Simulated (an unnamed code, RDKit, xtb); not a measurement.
# Isomers of C5H8OSi, a sample narrowed down

A sample of isomers of C5H8OSi is drawn. Aim: find which of them has the lowest free energy at 298.15 K, then its properties. The sample is small against all isomers, and the most stable one of this formula need not be in it.

Plan: many cheap relaxations first (GFN2-xTB), then density-functional screening, relaxation at PBE0-D3(BJ)/def2-SVP, vibrations (at GFN2-xTB) and a final energy. The numbers are computed, not measured.

**1. Possible bonding patterns**

Isomers were taken from a list of plausible structures; this is a sample, not all of them. That gives 12 candidates.

```csv
label,SMILES,spin
c028,C=C([SiH3])/C=C\C=O,singlet
c105,C=C/C(C=O)=C\[SiH3],singlet
c159,C=C/C([SiH3])=C/C=O,singlet
c183,C=C/C(C=O)=C/[SiH3],singlet
c197,C=C(C=O)/C=C/[SiH3],singlet
c227,C=C/C([SiH3])=C\C=O,singlet
c342,C=C([SiH3])C(=C)C=O,singlet
c403,C=C/C=C(\[SiH3])C=O,singlet
c538,C=C(C=O)/C=C\[SiH3],singlet
c802,C=C([SiH3])/C=C/C=O,singlet
c827,O=C/C=C/C=C/[SiH3],singlet
c913,C=C/C=C(/[SiH3])C=O,singlet
```

Candidates are built by distance geometry, with a force field where one applies, in up to four conformers (letters a to d).

**2. First filter: tight binding**

All 24 starts are relaxed the same way. One of them, c403a (taken from a list of positional isomers, embedded by distance geometry and MMFF94), in full:

start.xyz

```xyz
15
c403a
C      4.099346     0.268908    -1.129915
C      3.184939    -0.064611    -0.245781
C      1.780931    -0.249004    -0.639295
C      0.734684    -0.648692     0.117575
C     -0.558978    -0.717702    -0.590147
O     -1.625689    -1.042155    -0.032895
Si     0.671342    -1.008774     1.933192
H      3.934650     0.497136    -2.171715
H      5.130707     0.403656    -0.775025
H      3.445341    -0.269219     0.801453
H      1.606834    -0.044272    -1.708203
H     -0.211481    -0.047619     2.669702
H      0.279752    -2.404683     2.133070
H      2.014829    -0.879639     2.495255
H     -0.520469    -0.500981    -1.645579
```

Command:

```
$ xtb start.xyz --gfn 2 --opt
```

Log, shortened:

```text
* xtb version 6.7.1
[...]
          :  # basis functions                  42          :
[...]
          :  # electrons                        38          :
[...]
          :  Hamiltonian                  GFN2-xTB          :
[...]
          :  net charge                          0          :
          :  unpaired electrons                  0          :
[...]
   *** convergence criteria satisfied after 13 iterations ***
[...]
   *** GEOMETRY OPTIMIZATION CONVERGED AFTER 9 ITERATIONS ***
[...]
   *** convergence criteria satisfied after 3 iterations ***
[...]
         ::                     SUMMARY                     ::
         :::::::::::::::::::::::::::::::::::::::::::::::::::::
         :: total energy             -20.500565469768 Eh    ::
         :: gradient norm              0.000290125531 Eh/a0 ::
         :: HOMO-LUMO gap              2.356598984433 eV    ::
         ::.................................................::
         :: SCC energy               -20.803758909146 Eh    ::
         :: -> isotropic ES            0.034383509794 Eh    ::
         :: -> anisotropic ES          0.003880596495 Eh    ::
         :: -> anisotropic XC          0.011143267831 Eh    ::
         :: -> dispersion             -0.010802371129 Eh    ::
         :: repulsion energy           0.303193439378 Eh    ::
         :: add. restraining           0.000000000000 Eh    ::
         :: total charge              -0.000000000000 e     ::
         :::::::::::::::::::::::::::::::::::::::::::::::::::::
[...]
        19        2.0000           -0.3918388             -10.6625 (HOMO)
        20                         -0.3052354              -8.3059 (LUMO)
[...]
     #   Z          covCN         q      C6AA      α(0)
     1   6 C        2.843    -0.074    29.845     8.953
     2   6 C        2.891    -0.026    28.649     8.775
     3   6 C        2.914    -0.014    28.354     8.732
     4   6 C        2.842    -0.129    31.271     9.164
     5   6 C        2.819     0.200    23.748     7.985
     6   8 O        0.859    -0.350    20.703     6.100
     7  14 Si       3.686     0.459    98.279    18.991
     8   1 H        0.926     0.051     2.305     2.374
     9   1 H        0.926     0.051     2.310     2.377
    10   1 H        0.926     0.051     2.310     2.377
    11   1 H        0.925     0.039     2.457     2.451
    12   1 H        0.919    -0.076     4.806     3.429
    13   1 H        0.919    -0.077     4.809     3.430
    14   1 H        0.917    -0.108     5.844     3.781
[...]
     #   Z sym  total        # sym  WBO       # sym  WBO       # sym  WBO
 ---------------------------------------------------------------------------
     1   6 C    3.954 --     2 C    1.847     9 H    0.978     8 H    0.974
                             4 C    0.125
     2   6 C    3.991 --     1 C    1.847     3 C    1.158    10 H    0.960
     3   6 C    3.986 --     4 C    1.715     2 C    1.158    11 H    0.954
     4   6 C    3.945 --     3 C    1.715     5 C    1.118     7 Si   0.845
                             1 C    0.125
     5   6 C    3.923 --     6 O    1.831     4 C    1.118    15 H    0.929
     6   8 O    2.066 --     5 C    1.831
     7  14 Si   3.616 --    12 H    0.898    13 H    0.898    14 H    0.892
                             4 C    0.845
     8   1 H    0.997 --     1 C    0.974
     9   1 H    0.997 --     1 C    0.978
    10   1 H    0.997 --     2 C    0.960
[...]
molecular dipole:
                 x           y           z       tot (Debye)
 q only:        1.325       0.248       0.031
   full:        1.315       0.359      -0.502       3.692
molecular quadrupole (traceless):
[...]
          | TOTAL ENERGY              -20.500565469768 Eh   |
          | GRADIENT NORM               0.000290125531 Eh/α |
          | HOMO-LUMO GAP               2.356598984433 eV   |
           -------------------------------------------------
[...]
```

Hardware: 2 threads of Intel Xeon Platinum 8488C (Sapphire Rapids), shared host.

**3. What the search left**

24 of the 24 relaxations converged. 24 distinct structures remain, the lowest 22 here:

```
label  start         SMILES after     spin  energy (kcal/mol)
c159b  drawn  C=C/C([SiH3])=C/C=O  singlet                0.0
c403a  drawn  C=C/C=C(\[SiH3])C=O  singlet                1.7
c183a  drawn  C=C/C(C=O)=C/[SiH3]  singlet                2.1
c913a  drawn  C=C/C=C(/[SiH3])C=O  singlet                3.0
c403b  drawn  C=C/C=C(\[SiH3])C=O  singlet                3.3
c827b  drawn   O=C/C=C/C=C/[SiH3]  singlet                3.5
c827a  drawn   O=C/C=C/C=C/[SiH3]  singlet                3.5
c028b  drawn  C=C([SiH3])/C=C\C=O  singlet                4.1
c802a  drawn  C=C([SiH3])/C=C/C=O  singlet                4.4
c342b  drawn  C=C([SiH3])C(=C)C=O  singlet                4.7
c913b  drawn  C=C/C=C(/[SiH3])C=O  singlet                4.9
c802b  drawn  C=C([SiH3])/C=C/C=O  singlet                5.0
c159a  drawn  C=C/C([SiH3])=C/C=O  singlet                5.8
c227b  drawn  C=C/C([SiH3])=C\C=O  singlet                6.3
c227a  drawn  C=C/C([SiH3])=C\C=O  singlet                6.9
c028a  drawn  C=C([SiH3])/C=C\C=O  singlet                7.0
c105a  drawn  C=C/C(C=O)=C\[SiH3]  singlet                7.1
c105b  drawn  C=C/C(C=O)=C\[SiH3]  singlet                7.1
c183b  drawn  C=C/C(C=O)=C/[SiH3]  singlet                7.2
c197b  drawn  C=C(C=O)/C=C/[SiH3]  singlet                7.6
c197a  drawn  C=C(C=O)/C=C/[SiH3]  singlet                8.0
c538b  drawn  C=C(C=O)/C=C\[SiH3]  singlet                8.4
```

**4. Single points on the low minima**

A choice of the minima (the low ones first, few conformers of a pattern, up to a cap) and the lowest that fell apart get a single point at r2SCAN-D4/def2-SVP on the tight-binding geometry, and one at HF/STO-3G for comparison. The lowest singlets are also tried as triplets at the same geometry (label ending in t). Within 40 kcal/mol but not screened, among others: c105a, c105b, c183b, c197b, c197a, c538b, c342a, c538a. The first, c159b:

input.yaml

```yaml
crystal:
  periodic: [false, false, false]
  atoms:
    - {symbol: C, position_ang: [1.513915, 2.028450, -0.793894]}
    - {symbol: C, position_ang: [0.393217, 2.066186, -0.077771]}
    - {symbol: C, position_ang: [-0.594418, 1.016442, -0.018802]}
    - {symbol: C, position_ang: [-1.405107, 0.943178, 1.064439]}
    - {symbol: C, position_ang: [-2.350467, -0.126568, 1.128027]}
    - {symbol: O, position_ang: [-2.447971, -0.971600, 0.252345]}
    - {symbol: Si, position_ang: [-0.872773, -0.276738, -1.396858]}
    - {symbol: H, position_ang: [1.762299, 1.184950, -1.413072]}
    - {symbol: H, position_ang: [2.227727, 2.834861, -0.762408]}
    - {symbol: H, position_ang: [0.206112, 2.923226, 0.563098]}
    - {symbol: H, position_ang: [-2.193900, -0.099296, -1.990336]}
    - {symbol: H, position_ang: [-0.388269, -1.585105, -0.972228]}
    - {symbol: H, position_ang: [0.046170, 0.154141, -2.476773]}
    - {symbol: H, position_ang: [-1.352981, 1.639944, 1.891363]}
    - {symbol: H, position_ang: [-3.005771, -0.173774, 2.012133]}
basis:
  gaussian: {orbitals: def2-SVP}
hamiltonian: {xc: r2scan, dispersion: d4}
scf: {lower_state_search: "off"}
output: {orbitals: {seedname: orbitals}}
```

Command:

```
$ dft run input.yaml --threads 2 --pin off --max-ram 5220MiB --events-out events.jsonl --progress --plain --runs-dir runs
```

Log, shortened:

```text
Warning: RAYON_NUM_THREADS=2 ignored (pool sized by the plan → 2); use --threads N
Functional definition: r2SCAN
  name "r2SCAN"
[...]
1593 factors; their error is unknown
[...]
mean field -15225.41470773 eV, -559.5236703524 hartree, gradient 7.1e-6 eV, S^2 0.000000; 0 other end points of the search recorded, 0 dependent functions left out
reference -15225.41471916 eV, -559.5236707725 hartree; 30, 30 occupied and 112, 112 virtual orbitals, 1593 factors
Total energy: -15225.51794436 eV, -559.5274642283 hartree
Checks for a lower state left out: stability, starts, cluster_reference, orbital_swaps, neighbouring_geometries, increment
```

Run time: 2.2 s. Hardware: 2 threads of Intel Xeon Platinum 8488C (Sapphire Rapids), shared host; peak memory 0.2 GiB.

Relative energies in kcal/mol, each column from its lowest structure that stays in one piece:

```csv
label,SMILES,spin,GFN2-xTB,HF/STO-3G,r2SCAN-D4/def2-SVP
c403a,C=C/C=C(\[SiH3])C=O,singlet,1.7,2.8,0.0
c827b,O=C/C=C/C=C/[SiH3],singlet,3.5,0.0,1.5
c827a,O=C/C=C/C=C/[SiH3],singlet,3.5,0.5,1.7
c913a,C=C/C=C(/[SiH3])C=O,singlet,3.0,4.0,2.2
c802a,C=C([SiH3])/C=C/C=O,singlet,4.4,2.3,2.4
c403b,C=C/C=C(\[SiH3])C=O,singlet,3.3,2.8,3.1
c802b,C=C([SiH3])/C=C/C=O,singlet,5.0,2.5,3.4
c913b,C=C/C=C(/[SiH3])C=O,singlet,4.9,4.2,4.2
c159b,C=C/C([SiH3])=C/C=O,singlet,0.0,9.6,4.9
c183a,C=C/C(C=O)=C/[SiH3],singlet,2.1,5.6,5.7
c227b,C=C/C([SiH3])=C\C=O,singlet,6.3,5.2,6.2
c342b,C=C([SiH3])C(=C)C=O,singlet,4.7,7.6,6.5
c159a,C=C/C([SiH3])=C/C=O,singlet,5.8,6.3,6.8
c028a,C=C([SiH3])/C=C\C=O,singlet,7.0,6.8,8.7
c028b,C=C([SiH3])/C=C\C=O,singlet,4.1,12.7,8.8
c227a,C=C/C([SiH3])=C\C=O,singlet,6.9,6.8,9.1
c827bt,O=C/C=C/C=C/[SiH3],triplet,–,–,56.5
c403at,C=C/C=C(\[SiH3])C=O,triplet,–,–,58.9
```

**5. Relaxing the best candidates**

6 candidates are relaxed at PBE0-D3(BJ)/def2-SVP (chosen among the lowest in one piece, one conformer a pattern). The first, c403a:

input.yaml

```yaml
basis:
  gaussian:
    orbitals: def2-SVP
crystal:
  periodic: [false, false, false]
  atoms:
    - symbol: C
      position_ang: [4.146458, 0.290030, -1.096257]
    - symbol: C
      position_ang: [3.166784, -0.072166, -0.268049]
    - symbol: C
      position_ang: [1.807227, -0.240971, -0.699204]
    - symbol: C
      position_ang: [0.766901, -0.604606, 0.077048]
    - symbol: C
      position_ang: [-0.551348, -0.732070, -0.516222]
    - symbol: O
      position_ang: [-1.524101, -1.056428, 0.126420]
    - symbol: Si
      position_ang: [0.671963, -1.015852, 1.926388]
    - symbol: H
      position_ang: [3.961246, 0.475834, -2.142166]
    - symbol: H
      position_ang: [5.161548, 0.412577, -0.760742]
    - symbol: H
      position_ang: [3.372782, -0.254142, 0.776228]
    - symbol: H
      position_ang: [1.628650, -0.050838, -1.755786]
    - symbol: H
      position_ang: [-0.233169, -0.058574, 2.554158]
    - symbol: H
      position_ang: [0.223536, -2.398609, 2.056473]
    - symbol: H
      position_ang: [2.001108, -0.885326, 2.534219]
    - symbol: H
      position_ang: [-0.632847, -0.516510, -1.600816]
hamiltonian:
  xc: pbe0
  dispersion: d3bj
magnetization:
  spin_polarized: false
  initial_magnetization: 0
relax:
  f_tol: 0.006
scf:
  lower_state_search: off
```

Command:

```
$ dft run input.yaml --threads 2 --pin off --max-ram 5220MiB --events-out events.jsonl --progress --plain --runs-dir runs
```

Log:

```text
Warning: RAYON_NUM_THREADS=2 ignored (pool sized by the plan → 2); use --threads N
The last accepted step is kept in runs//last_step.txt (removed where the run ends without a failure and the disk answers)
Functional definition: PBE0
  name "PBE0"
  parameter a = 0.25
  parameter kappa = 0.804
  parameter beta = 0.06672455060314922
  exchange = (1 - a)*pbe_x(kappa = kappa, mu = beta*pi^2/3) + a*exact_x
  correlation = pbe_c(beta = beta)
these checks for a lower state are left out or cut short: stability, starts, cluster_reference, orbital_swaps, neighbouring_geometries, increment
1582 factors; integrals over basis functions are off by at most 5.6e-4 eV
mean field evaluation 1: about -15212.6652 eV, gradient 5.0e1 eV
mean field evaluation 2: about -15210.7606 eV, gradient 6.1e1 eV
mean field evaluation 4: about -15218.6400 eV, gradient 2.8e0 eV
mean field evaluation 8: about -15218.7022 eV, gradient 8.8e-2 eV
mean field evaluation 16: about -15218.7022 eV, gradient 2.8e-5 eV
mean field -15218.70217851 eV, -559.2769894535 hartree, gradient 4.0e-6 eV, S^2 0.000000; 0 other end points of the search recorded, 0 dependent functions left out
the calculation of the forces begins
reference -15218.70220756 eV, -559.2769905210 hartree; 30, 30 occupied and 112, 112 virtual orbitals, 1582 factors
relax step   1: F+E_penalty+E_count = -15219.03819233 eV  Δ(F+E_penalty+E_count) = +0.000e0 eV  max|allowed force component| = 7.050e-1 eV/Å  Δτ_max = 0.0000 Å  (16 SCF iters, accepted)
these checks for a lower state are left out or cut short: stability, starts, cluster_reference, orbital_swaps, neighbouring_geometries, increment
1582 factors; integrals over basis functions are off by at most 5.8e-4 eV
mean field -15218.77577898 eV, -559.2796942206 hartree, gradient 9.1e-7 eV, S^2 0.000000; 0 other end points of the search recorded, 0 dependent functions left out
the calculation of the forces begins
reference -15218.77580828 eV, -559.2796952977 hartree; 30, 30 occupied and 112, 112 virtual orbitals, 1582 factors
relax step   2: F+E_penalty+E_count = -15219.10958755 eV  Δ(F+E_penalty+E_count) = -7.140e-2 eV  max|allowed force component| = 2.893e-1 eV/Å  Δτ_max = 0.0618 Å  (21 SCF iters, accepted)
these checks for a lower state are left out or cut short: stability, starts, cluster_reference, orbital_swaps, neighbouring_geometries, increment
1582 factors; integrals over basis functions are off by at most 6.0e-4 eV
mean field evaluation 32: about -15218.7862 eV, gradient 1.2e-6 eV
mean field -15218.78620766 eV, -559.2800774677 hartree, gradient 1.2e-6 eV, S^2 0.000000; 0 other end points of the search recorded, 0 dependent functions left out
the calculation of the forces begins
reference -15218.78623704 eV, -559.2800785473 hartree; 30, 30 occupied and 112, 112 virtual orbitals, 1582 factors
relax step   3: F+E_penalty+E_count = -15219.11947107 eV  Δ(F+E_penalty+E_count) = -9.884e-3 eV  max|allowed force component| = 1.584e-1 eV/Å  Δτ_max = 0.0475 Å  (21 SCF iters, accepted)
[... 5 lines left out ...]
relax step   4: F+E_penalty+E_count = -15219.11952756 eV  Δ(F+E_penalty+E_count) = -5.649e-5 eV  max|allowed force component| = 2.170e-1 eV/Å  Δτ_max = 0.0120 Å  (16 SCF iters, accepted)
[... 5 lines left out ...]
relax step   5: F+E_penalty+E_count = -15219.11932618 eV  Δ(F+E_penalty+E_count) = +2.014e-4 eV  max|allowed force component| = 2.289e-1 eV/Å  Δτ_max = 0.0218 Å  (23 SCF iters, rejected (line search))
[... 5 lines left out ...]
relax step   6: F+E_penalty+E_count = -15219.12062239 eV  Δ(F+E_penalty+E_count) = -1.095e-3 eV  max|allowed force component| = 5.254e-2 eV/Å  Δτ_max = 0.0107 Å  (16 SCF iters, accepted)
[... 5 lines left out ...]
relax step   7: F+E_penalty+E_count = -15219.12098225 eV  Δ(F+E_penalty+E_count) = -3.599e-4 eV  max|allowed force component| = 2.014e-2 eV/Å  Δτ_max = 0.0152 Å  (22 SCF iters, accepted)
[... 6 lines left out ...]
relax step   8: F+E_penalty+E_count = -15219.12100644 eV  Δ(F+E_penalty+E_count) = -2.419e-5 eV  max|allowed force component| = 9.774e-3 eV/Å  Δτ_max = 0.0044 Å  (15 SCF iters, accepted)
these checks for a lower state are left out or cut short: stability, starts, cluster_reference, orbital_swaps, neighbouring_geometries, increment
1582 factors; integrals over basis functions are off by at most 5.9e-4 eV
mean field -15218.78778102 eV, -559.2801352877 hartree, gradient 1.8e-6 eV, S^2 0.000000; 0 other end points of the search recorded, 0 dependent functions left out
the calculation of the forces begins
reference -15218.78781040 eV, -559.2801363675 hartree; 30, 30 occupied and 112, 112 virtual orbitals, 1582 factors
relax step   9: F+E_penalty+E_count = -15219.12102499 eV  Δ(F+E_penalty+E_count) = -1.855e-5 eV  max|allowed force component| = 3.231e-3 eV/Å  Δτ_max = 0.0029 Å  (14 SCF iters, accepted)
Total energy: -15219.12105437 eV, -559.2923828573 hartree
Atom 0 at     4.140561     0.293081    -1.105678 Å, force    -0.000955    -0.001296     0.001617 eV/Å
Atom 1 at     3.168985    -0.074574    -0.255073 Å, force     0.002694    -0.000725    -0.001211 eV/Å
Atom 2 at     1.794568    -0.250588    -0.671019 Å, force    -0.001739    -0.002180    -0.000583 eV/Å
Atom 3 at     0.736775    -0.616260     0.096427 Å, force    -0.000692    -0.000157     0.001170 eV/Å
Atom 4 at    -0.571042    -0.725929    -0.568560 Å, force    -0.001087    -0.000121    -0.000360 eV/Å
Atom 5 at    -1.588508    -1.041534     0.003442 Å, force     0.003231     0.000794    -0.000779 eV/Å
Atom 6 at     0.689376    -1.016048     1.941519 Å, force     0.000686    -0.000072     0.001481 eV/Å
Atom 7 at     3.929604     0.476300    -2.164037 Å, force    -0.000894     0.001972     0.000864 eV/Å
Atom 8 at     5.173026     0.421925    -0.772941 Å, force     0.000035    -0.001421    -0.001281 eV/Å
Atom 9 at     3.408168    -0.252452     0.797548 Å, force    -0.000676     0.002351     0.000988 eV/Å
Atom 10 at     1.600837    -0.061725    -1.738449 Å, force     0.000296     0.000868    -0.000897 eV/Å
Atom 11 at    -0.221980    -0.068395     2.643822 Å, force    -0.000517     0.000245    -0.000496 eV/Å
Atom 12 at     0.223471    -2.417017     2.146430 Å, force    -0.000023    -0.000219    -0.000736 eV/Å
Atom 13 at     2.058134    -0.879937     2.524864 Å, force     0.000178     0.000099     0.000214 eV/Å
Atom 14 at    -0.575235    -0.494499    -1.666601 Å, force    -0.000538    -0.000140     0.000008 eV/Å
Dipole moment:     0.741112     0.209855    -0.320568 e Å
Checks for a lower state left out: stability, starts, cluster_reference, orbital_swaps, neighbouring_geometries, increment
```

Run time: 28 s. Hardware: 2 threads of Intel Xeon Platinum 8488C (Sapphire Rapids), shared host; peak memory 0.38 GiB.

Energy change by step (eV): 0.0000, -0.0714, -0.0813, -0.0813, -0.0811, -0.0824, -0.0828, -0.0828, -0.0828.

After the run. Bond lengths: C1–C2 1.343 Å, C2–C3 1.447 Å, C3–C4 1.357 Å, C4–C5 1.471 Å, C5–O6 1.209 Å, C4–Si7 1.889 Å, C1–H8 1.095 Å, C1–H9 1.092 Å, C2–H10 1.094 Å, C3–H11 1.101 Å, Si7–H12 1.491 Å, Si7–H13 1.491 Å, Si7–H14 1.494 Å, C5–H15 1.122 Å. Some angles: C1–C2–C3 122.6°, C2–C3–C4 127.6°, C3–C4–C5 117.2°, C3–C4–Si7 129.0°, C5–C4–Si7 113.8°, C4–C5–O6 123.6°, C1–C2–H10 119.7°, C3–C2–H10 117.7°, C2–C1–H8 121.3°, C2–C1–H9 121.6°.

**6. After refinement**

| label | spin | r2SCAN-D4/def2-SVP (kcal/mol) | PBE0-D3(BJ)/def2-SVP, relaxed (kcal/mol) | time |
| --- | --- | --- | --- | --- |
| c403a | singlet | 0.0 | 0.0 | 28 s |
| c827b | singlet | 1.5 | 1.9 | 23 s |
| c913a | singlet | 2.2 | 2.0 | 24 s |
| c802a | singlet | 2.4 | 2.6 | 21 s |
| c159b | singlet | 4.9 | 2.9 | 40 s |
| c183a | singlet | 5.7 | 4.2 | 47 s |

c403a: Bond lengths: C1–C2 1.343 Å, C2–C3 1.447 Å, C3–C4 1.357 Å, C4–C5 1.471 Å, C5–O6 1.209 Å, C4–Si7 1.889 Å, C1–H8 1.095 Å, C1–H9 1.092 Å, C2–H10 1.094 Å, C3–H11 1.101 Å, Si7–H12 1.491 Å, Si7–H13 1.491 Å, Si7–H14 1.494 Å, C5–H15 1.122 Å. Some angles: C1–C2–C3 122.6°, C2–C3–C4 127.6°, C3–C4–C5 117.2°, C3–C4–Si7 129.0°, C5–C4–Si7 113.8°, C4–C5–O6 123.6°, C1–C2–H10 119.7°, C3–C2–H10 117.7°, C2–C1–H8 121.3°, C2–C1–H9 121.6°.

c827b: Bond lengths: C1–C2 1.474 Å, C2–C3 1.350 Å, C3–C4 1.446 Å, C4–C5 1.350 Å, C1–O6 1.208 Å, C5–Si7 1.869 Å, C1–H8 1.119 Å, C2–H9 1.095 Å, C3–H10 1.097 Å, C4–H11 1.098 Å, C5–H12 1.099 Å, Si7–H13 1.494 Å, Si7–H14 1.495 Å, Si7–H15 1.495 Å. Some angles: C1–C2–C3 121.0°, C2–C1–O6 124.4°, C2–C3–C4 124.7°, C3–C4–C5 123.7°, C4–C5–Si7 124.0°, C1–C2–H9 117.9°, C3–C2–H9 121.1°, C2–C1–H8 115.1°, O6–C1–H8 120.6°, C2–C3–H10 117.2°.

c913a: Bond lengths: C1–C2 1.342 Å, C2–C3 1.451 Å, C3–C4 1.360 Å, C4–C5 1.470 Å, C5–O6 1.211 Å, C4–Si7 1.887 Å, C1–H8 1.095 Å, C1–H9 1.092 Å, C2–H10 1.093 Å, C3–H11 1.098 Å, Si7–H12 1.491 Å, Si7–H13 1.497 Å, Si7–H14 1.491 Å, C5–H15 1.117 Å. Some angles: C1–C2–C3 122.0°, C2–C3–C4 127.9°, C3–C4–C5 123.2°, C3–C4–Si7 122.7°, C5–C4–Si7 114.0°, C4–C5–O6 122.0°, C1–C2–H10 119.0°, C3–C2–H10 118.9°, C2–C1–H8 121.1°, C2–C1–H9 121.7°.

c802a: Bond lengths: C1–C2 1.349 Å, C2–C3 1.457 Å, C3–C4 1.348 Å, C4–C5 1.466 Å, C5–O6 1.206 Å, C2–Si7 1.889 Å, C1–H8 1.097 Å, C1–H9 1.094 Å, Si7–H10 1.492 Å, Si7–H11 1.494 Å, Si7–H12 1.494 Å, C3–H13 1.100 Å, C4–H14 1.095 Å, C5–H15 1.123 Å. Some angles: C1–C2–C3 119.5°, C1–C2–Si7 119.8°, C3–C2–Si7 120.6°, C2–C3–C4 126.1°, C3–C4–C5 121.2°, C4–C5–O6 124.5°, C2–C1–H8 121.3°, C2–C1–H9 122.2°, C2–C3–H13 116.3°, C4–C3–H13 117.6°.

(Continued in part 2 of 2.)
